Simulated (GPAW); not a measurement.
The system is SiSe.

```xyz
2
Lattice="3.5952 0.0000 0.0000 -1.7976 3.1135 0.0000 0.0000 0.0000 3.5987" Properties=species:S:1:pos:R:3 pbc="T T T"
Si    1.7976    1.0378    1.7994
Se    0.0000    0.0000    0.0000
```

The cell was built by a generator and needn't be a form met in nature.

| Property | Result |
| --- | --- |
| Program | GPAW 26.7.0 |
| Task | relaxation of cell and atoms |
| Functional | LDA |
| Potentials or basis | the program's PAW data sets (release 1.2.1) made for this functional |
| Cutoff | 600 eV |
| Basis | pw |
| k mesh | 7 × 7 × 6 |
| Occupations | fermi-dirac, width 0.05 eV |
| Spin | no spin polarisation |

At the start: pressure -4.4 GPa; volume 20.14 Å³/atom.

Task: Where does the relaxation end?

Result: Over 7 steps the energy falls by 20.3 meV/atom and the volume is 18.73 Å³/atom (-7.0 %); space group P-6m2 (No. 187, to 0.05 Å).

The path:
```csv
step,energy change (eV),largest force (eV/Å),pressure (GPa),volume (Å³)
1,0.0000,0.0000,-4.43,40.28
2,-0.0123,0.0000,-3.71,39.81
3,-0.0365,0.0000,0.27,37.61
4,-0.0375,0.0000,-0.03,37.72
5,-0.0397,0.0000,-0.42,37.76
6,-0.0405,0.0000,-0.29,37.59
7,-0.0406,0.0000,-0.06,37.46
```

Final structure:
```yaml
crystal:
  lattice:
    - [3.48861, 0.00000, 0.00000]
    - [-1.74430, 3.02122, 0.00000]
    - [0.00000, 0.00000, 3.55394]
  atoms:
    - { symbol: Si, position: [0.66667, 0.33333, 0.50000] }
    - { symbol: Se, position: [0.00000, 0.00000, 0.00000] }
```

Caveat: the real-space grid changes only in steps as the cell moves.

The LDA cell relaxation behind this (2 atoms in its input) took 79 s of wall time on one thread of Arm Neoverse V2. The host was shared, so the time is rough.
